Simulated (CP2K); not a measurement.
# GeH2Br (SMILES [GeH2][Br]) at IPEA1-xTB, part 2 of 2

CP2K 2026.2.

## Step 3: The singlet anion at the same level

File molecule.pdb:

```
HETATM    1 Ge   MOL A   1       0.070  -0.434  -0.288  1.00  0.00          GE
HETATM    2 Br   MOL A   1       1.030   0.294   1.681  1.00  0.00          BR
HETATM    3 H    MOL A   1      -1.452  -0.535  -0.040  1.00  0.00           H
HETATM    4 H    MOL A   1       0.407   0.615  -1.373  1.00  0.00           H
END
```

File calc.inp:

```
&GLOBAL
   PROJECT_NAME calc
   RUN_TYPE ENERGY_FORCE
   PRINT_LEVEL MEDIUM
&END GLOBAL

&FORCE_EVAL
   METHOD QUICKSTEP
   &DFT
      CHARGE -1
      MULTIPLICITY 1
      &QS
         METHOD XTB
         EPS_DEFAULT 1.0E-10
         &XTB
            GFN_TYPE TBLITE
            &TBLITE
               METHOD IPEA1
            &END TBLITE
            CHECK_ATOMIC_CHARGES F
         &END XTB
      &END QS
      &POISSON
         PERIODIC NONE
         POISSON_SOLVER ANALYTIC
      &END POISSON
      &SCF
         SCF_GUESS ATOMIC
         EPS_SCF 1.0E-06
         MAX_SCF 150
         ADDED_MOS 2
         &DIAGONALIZATION
            ALGORITHM STANDARD
         &END DIAGONALIZATION
         &MIXING
            METHOD DIRECT_P_MIXING
            ALPHA 0.4
         &END MIXING
         &SMEAR ON
            METHOD FERMI_DIRAC
            ELECTRONIC_TEMPERATURE [K] 300
         &END SMEAR
      &END SCF
      &PRINT
         &MOMENTS
            PERIODIC F
            REFERENCE COM
            MAX_MOMENT 1
         &END MOMENTS
         &MO ON
            ENERGIES T
            OCCUPATION_NUMBERS T
            NDIGITS 6
            &EACH
               QS_SCF 0
            &END EACH
            ADD_LAST NUMERIC
         &END MO
         &HIRSHFELD OFF
         &END HIRSHFELD
      &END PRINT
   &END DFT
   &SUBSYS
      &CELL
         ABC [angstrom] 10.5 9.1 11.1
         PERIODIC NONE
      &END CELL
      &TOPOLOGY
         COORD_FILE_NAME molecule.pdb
         COORD_FILE_FORMAT PDB
         CONN_FILE_FORMAT OFF
         &CENTER_COORDINATES
         &END CENTER_COORDINATES
      &END TOPOLOGY
   &END SUBSYS
   &PRINT
      &FORCES ON
      &END FORCES
   &END PRINT
&END FORCE_EVAL
```

Started as:

```console
$ OMP_NUM_THREADS=1 cp2k.psmp -i calc.inp -o calc.out
```

The log of the run:

```text
CP2K| version string:                                       CP2K version 2026.2
 CP2K| Input file name                                                  calc.inp

 GLOBAL| Basis set file name                                           BASIS_SET
 GLOBAL| Potential file name                                           POTENTIAL
 GLOBAL| Coordinate file name                                       molecule.pdb
 GLOBAL| Method name                                                        CP2K
 GLOBAL| Project name                                                       calc
 GLOBAL| Run type                                                   ENERGY_FORCE
 GLOBAL| FFT library                                                       FFTW3
 GLOBAL| Diagonalization library                                       ScaLAPACK
 GLOBAL| Global print level                                               MEDIUM
 GLOBAL| Total number of message passing processes                             1
 GLOBAL| Number of threads for this process                                    1
 GLOBAL| CPU model name                                                  UNKNOWN

 CELL| Volume [angstrom^3]:                                          1060.605000
 CELL| Vector a [angstrom]:      10.500     0.000     0.000   |a| =    10.500000
 CELL| Vector b [angstrom]:       0.000     9.100     0.000   |b| =     9.100000
 CELL| Vector c [angstrom]:       0.000     0.000    11.100   |c| =    11.100000
 CELL| Angle (b,c), alpha [degree]:                                    90.000000
 CELL| Angle (a,c), beta  [degree]:                                    90.000000
 CELL| Angle (a,b), gamma [degree]:                                    90.000000
 CELL| Numerically orthorhombic:                                             YES
 CELL| Periodicity                                                          NONE

                  #####   #####        #     #   #     #       #
                 #     # #     #      #    ##### #     #   # #####  ####
                 #     # #           #       #   ###   #       #   #    #
                 #     #  #####     #        #   #  #  #   #   #   ######
                 #   # #       #   #         #   #   # #   #   #   #
                 #    #  #     #  #          #   #  #  # # #   #    #   #
                  #### #  #####  #           #   ###   ##  #   #     ###

                                   IPEA1-xTB
                                 Version 0.0
                            Johann V. Pototschnig

 xTB| Parameter file                                             xTB1_parameters
 xTB| Basis expansion STO-NG                                                   6
 xTB| Basis expansion STO-NG for Hydrogen                                      4
 xTB| Repulsive pair potential accuracy                               0.1000E-09
 xTB| Repulsive enhancement factor                                      0.000000
 xTB| Halogen interaction potential                                            T
 xTB| Halogen interaction potential cutoff radius                         20.000
 xTB| Nonbonded interactions                                                   F
 xTB| vdW potential type:                                              DFTD3(BJ)
 xTB| D3 Dispersion: Parameter                                         dftd3.dat
 xTB| Huckel constants ks kp kd                        1.850     2.250     2.000
 xTB| Huckel constants ksp k2sh                                  2.080     2.850
 xTB| Mataga-Nishimoto exponent                                            2.000
 xTB| Repulsion potential exponent                                         1.500
 xTB| Coordination number scaling kcn(s) kcn(p) kc     0.006    -0.003    -0.005
 xTB| Electronegativity scaling                                           -0.007
 xTB| Halogen potential scaling kxr kx2                          1.300     0.440
 xTB| SCC mixer:                                                       AUTO
 xTB| tblite accuracy:                                                 1.000E+00
 xTB| tblite SCC mixer damping:                                            0.400
 xTB| tblite SCC mixer iterations:                                           250
 xTB| tblite SCC mixer memory:                                               250
 xTB| tblite SCC mixer solver:                                         GVD
 xTB| tblite SCC mixer omega0:                                         1.000E-02
 xTB| tblite SCC mixer min weight:                                     1.000E+00
 xTB| tblite SCC mixer max weight:                                     1.000E+05
 xTB| tblite SCC mixer weight factor:                                  1.000E-02

 ATOMIC KIND INFORMATION

  1. Atomic kind: GE                                    Number of atoms:       1

     Orbital Basis Set                                                 GE_STO-6G

       Number of orbital shell sets:                                           3
       Number of orbital shells:                                               3
       Number of primitive Cartesian functions:                               16
       Number of Cartesian basis functions:                                   10
       Number of spherical basis functions:                                    9
       Norm type:                                                              3

     AE Potential information for                                      Germanium
       Gaussian exponent of the core charge distribution:               1.343725
       Electronic configuration (s p d ...):                       2   2   0   0

  2. Atomic kind: BR                                    Number of atoms:       1

     Orbital Basis Set                                                 BR_STO-6G

       Number of orbital shell sets:                                           3
       Number of orbital shells:                                               3
       Number of primitive Cartesian functions:                               16
       Number of Cartesian basis functions:                                   10
       Number of spherical basis functions:                                    9
       Norm type:                                                              3

     AE Potential information for                                        Bromine
       Gaussian exponent of the core charge distribution:               1.538935
       Electronic configuration (s p d ...):                       2   5   0   0

  3. Atomic kind: H                                     Number of atoms:       2

     Orbital Basis Set                                                 H _STO-7G

       Number of orbital shell sets:                                           2
       Number of orbital shells:                                               2
       Number of primitive Cartesian functions:                               11
       Number of Cartesian basis functions:                                    2
       Number of spherical basis functions:                                    2
       Norm type:                                                              3

     AE Potential information for                                       Hydrogen
       Gaussian exponent of the core charge distribution:              12.500000
       Electronic configuration (s p d ...):                       1   0   0   0

 MOLECULE KIND INFORMATION

 All atoms are their own molecule, skipping detailed information

 TOTAL NUMBERS AND MAXIMUM NUMBERS

  Total number of            - Atomic kinds:                                   3
                             - Atoms:                                          4
                             - Shell sets:                                    10
                             - Shells:                                        10
                             - Primitive Cartesian functions:                 54
                             - Cartesian basis functions:                     24
                             - Spherical basis functions:                     22

  Maximum angular momentum of the orbital basis functions:                     2

 MODULE QUICKSTEP: ATOMIC COORDINATES IN ANGSTROM

   Atom Kind Element         X             Y             Z       Z(eff)     Mass
      1    1 GE   32      5.531000      4.076000      5.108000   4.0000  72.6400
      2    2 BR   35      6.491000      4.804000      7.077000   7.0000  79.9040
      3    3 H     1      4.009000      3.975000      5.356000   1.0000   1.0079
      4    3 H     1      5.868000      5.125000      4.023000   1.0000   1.0079

 SCF PARAMETERS         Density guess:                                    ATOMIC
                        --------------------------------------------------------
                        max_scf:                                             150
                        max_scf_history:                                       0
                        max_diis:                                              4
                        --------------------------------------------------------
                        eps_scf:                                        1.00E-06
                        eps_scf_history:                                0.00E+00
                        eps_diis:                                       1.00E-01
                        eps_eigval:                                     1.00E-05
                        --------------------------------------------------------
                        level_shift [a.u.]:                             0.000000
                        added MOs                                        15    0
                        --------------------------------------------------------
                        Mixing method:                           DIRECT_P_MIXING
                        --------------------------------------------------------
                        Smear method:                                FERMI_DIRAC
                        Electronic temperature [K]:                        300.0
                        Electronic temperature [a.u.]:                  9.50E-04
                        Accuracy threshold:                             1.00E-10
                        --------------------------------------------------------
                        No outer SCF

 PW_GRID| Information for grid number                                          1
 PW_GRID| Cutoff [a.u.]                                                      1.0
 PW_GRID| spherical cutoff:                                                   NO
 PW_GRID|   Bounds   1             -4       4                Points:           9
 PW_GRID|   Bounds   2             -4       3                Points:           8
 PW_GRID|   Bounds   3             -4       4                Points:           9
 PW_GRID| Volume element (a.u.^3)   11.05         Volume (a.u.^3)      7157.3174
 PW_GRID| Grid span                                                    FULLSPACE

 POISSON| Solver                                                        ANALYTIC
 POISSON| Periodicity                                                       NONE

 Extrapolation method: initial_guess

 Number of electrons:                                                         14
 Number of occupied orbitals:                                                  7
 Number of molecular orbitals:                                                22

 Number of orbital functions:                                                 22
 Number of independent orbital functions:                                     22

 SCF WAVEFUNCTION OPTIMIZATION

  Step     Update method      Time    Convergence         Total energy    Change
  ------------------------------------------------------------------------------
     1 TBLite/Diag 0.40E+00    0.0     0.79763742        -6.9884111715 -6.99E+00
     2 TBLite/Diag 0.40E+00    0.0     0.72489726        -7.2273885661 -2.39E-01
     3 TBLite/Diag 0.40E+00    0.0     0.40032195        -7.5514822266 -3.24E-01
     4 TBLite/Diag 0.40E+00    0.0     0.03251934        -7.5552226289 -3.74E-03
     5 TBLite/Diag 0.40E+00    0.0     0.02257267        -7.5566507325 -1.43E-03
     6 TBLite/Diag 0.40E+00    0.0     0.00835419        -7.5566643932 -1.37E-05
     7 TBLite/Diag 0.40E+00    0.0     0.00239473        -7.5566941951 -2.98E-05
     8 TBLite/Diag 0.40E+00    0.0     0.00144223        -7.5567000558 -5.86E-06
     9 TBLite/Diag 0.40E+00    0.0     0.00007594        -7.5567000937 -3.79E-08
    10 TBLite/Diag 0.40E+00    0.0     0.00006376        -7.5567001037 -9.97E-09
    11 TBLite/Diag 0.40E+00    0.0     0.00000021        -7.5567001037 -4.44E-15

  *** SCF run converged in    11 steps ***

  Core Hamiltonian energy:                                     -7.67732261716405
  Repulsive potential energy:                                   0.03014467752968
  Electrostatic energy:                                         0.09140465969491
  Self-consistent dispersion energy:                            0.00000000000000
  Non-self consistent dispersion energy:                       -0.00092682376778
  Correction for halogen bonding:                               0.00000000000000
  Electronic entropic energy:                                  -0.00000000000000
  Fermi energy:                                                -0.09346502250770

  Total energy:                                                -7.55670010370724
  Total energy (extrapolated to T->0):                         -7.55670010370724

 MULLIKEN POPULATION ANALYSIS

  # Atom   Element   Kind        Atomic population                    Net charge
       1     GE         1                 4.928108                     -0.928108
       2     BR         2                 7.039895                     -0.039895
       3     H          3                 1.015947                     -0.015947
       4     H          3                 1.016049                     -0.016049
 # Total charge                          14.000000                     -1.000000

 TB_DIPOLE| Dipole type                                             non-periodic
 TB_DIPOLE| Ref. Point [Bohr]      11.37534009       8.42542325      11.56601319
 TB_DIPOLE| Moment [a.u.]           0.88653589       0.63924336       1.79028008
 TB_DIPOLE| Moment [Debye]          2.25334924       1.62479439       4.55043765
 TB_DIPOLE| Derivative [a.u.]       0.00000000       0.00000000       0.00000000

 MO| EIGENVALUES AND OCCUPATION NUMBERS
 MO|
 MO|  Index      Eigenvalue [a.u.]        Eigenvalue [eV]             Occupation
 MO|      1              -0.591698             -16.100917               2.000000
 MO|      2              -0.420748             -11.449135               2.000000
 MO|      3              -0.378055             -10.287397               2.000000
 MO|      4              -0.360704              -9.815243               2.000000
 MO|      5              -0.331311              -9.015418               2.000000
 MO|      6              -0.313464              -8.529798               2.000000
 MO|      7              -0.234933              -6.392865               2.000000
 MO|      8              -0.059880              -1.629430               0.000000
 MO|      9              -0.006929              -0.188551               0.000000
 MO|     10              -0.001167              -0.031763               0.000000
 MO|     11               0.016529               0.449789               0.000000
 MO|     12               0.030879               0.840249               0.000000
 MO|     13               0.036191               0.984806               0.000000
 MO|     14               0.103458               2.815226               0.000000
 MO|     15               0.104726               2.849747               0.000000
 MO|     16               0.196130               5.336962               0.000000
 MO|     17               0.254924               6.936828               0.000000
 MO|     18               0.261324               7.110975               0.000000
 MO|     19               0.333635               9.078658               0.000000
 MO|     20               0.514086              13.989001               0.000000
 MO|     21               0.766717              20.863431               0.000000
 MO|     22               1.642176              44.685891               0.000000
 MO| Sum:                                                              14.000000
 MO| E(Fermi):           -0.093465 a.u.         -2.543313 eV
 MO| Band gap:            0.175053 a.u.          4.763435 eV

 ENERGY| Total FORCE_EVAL ( QS ) energy [hartree]             -7.556700103707239

 FORCES| Atomic forces [hartree/bohr]
 FORCES|   Atom     x               y               z               |f|
 FORCES|      1  9.11766784E-04 -2.84997059E-02 -2.38299776E-02   3.71608987E-02
 FORCES|      2 -2.49121024E-03  1.02986263E-02  5.38721720E-03   1.18865445E-02
 FORCES|      3  2.11329289E-02  2.17751898E-02 -5.46765301E-03   3.08326905E-02
 FORCES|      4 -1.95534854E-02 -3.57411015E-03  2.39104134E-02   3.10937442E-02
 FORCES| Sum    -3.12250226E-17 -5.11743425E-17 -6.93889390E-18
 FORCES| Total atomic force                                       6.03486836E-17

 MEMORY| Estimated peak process memory [MiB]                                 143

 -------------------------------------------------------------------------------
 ----                             MULTIGRID INFO                            ----
 -------------------------------------------------------------------------------
 total grid count     :          1892              cutoff [a.u.]            1.00

 -------------------------------------------------------------------------------
 -                                                                             -
 -                                T I M I N G                                  -
 -                                                                             -
 -------------------------------------------------------------------------------
 SUBROUTINE                       CALLS  ASD         SELF TIME        TOTAL TIME
                                MAXIMUM       AVERAGE  MAXIMUM  AVERAGE  MAXIMUM
 CP2K                                 1  1.0    0.004    0.004    0.039    0.039
 qs_forces                            1  2.0    0.000    0.000    0.026    0.026
 qs_energies                          1  3.0    0.000    0.000    0.023    0.023
 scf_env_do_scf                       1  4.0    0.000    0.000    0.019    0.019
 scf_env_do_scf_inner_loop           11  5.0    0.001    0.001    0.019    0.019
 qs_scf_new_mos                      11  6.0    0.000    0.000    0.015    0.015
 cp_dbcsr_plus_fm_fm_t               13  7.8    0.000    0.000    0.011    0.011
 calculate_dm_sparse                 12  7.0    0.000    0.000    0.010    0.010
 dbcsr_multiply_generic              13  8.8    0.001    0.001    0.008    0.008
 qs_init_subsys                       1  2.0    0.002    0.002    0.007    0.007
 make_m2s                            26  9.8    0.000    0.000    0.004    0.004
 copy_dbcsr_to_fm                    23  7.3    0.000    0.000    0.003    0.003
 dbcsr_complete_redistribute         49  9.1    0.001    0.001    0.003    0.003
 qs_diis_b_step                      10  7.0    0.000    0.000    0.003    0.003
 copy_fm_to_dbcsr                    26  8.8    0.000    0.000    0.002    0.002
 -------------------------------------------------------------------------------

 -------------------------------------------------------------------------------
```

Run time: 0.42 s. Hardware: 1 thread of Arm Neoverse N1, shared host; peak memory 0.14 GiB.

## Step 4: Results

What follows sums up all 2 parts.

At IPEA1-xTB:

| quantity | value |
| --- | --- |
| doublet GeH2Br: total energy | -7.24639 Eh |
| doublet GeH2Br: dipole moment (from atomic charges alone) | 0.63 D |
| doublet GeH2Br: HOMO energy (highest over α and β) | -11.47 eV |
| doublet GeH2Br: LUMO energy (lowest over α and β) | -11.03 eV |
| doublet GeH2Br: largest force on an atom | 1.109 eV/Å |
| singlet anion: total energy | -7.55670 Eh |
| singlet anion: HOMO energy | -6.39 eV |
| singlet anion: LUMO energy | -1.63 eV |
| singlet anion: HOMO–LUMO gap | 4.76 eV |
| singlet anion: largest force on an atom | 1.911 eV/Å |
| vertical electron affinity (to the singlet anion) | 8.444 eV |

In words: At fixed nuclei the extra electron is bound by 8.44 eV (195 kcal/mol). The largest force (doublet GeH2Br) is 1.11 eV/Å: the shape isn't a stationary point for this species at this level. A minimal valence basis can't be trusted even for the sign of an electron affinity. No empirical shift is applied, and without it xTB methods put this difference several eV too high. The dipole (doublet GeH2Br) comes from point charges on the atoms alone, without atomic dipoles, so it is partial.
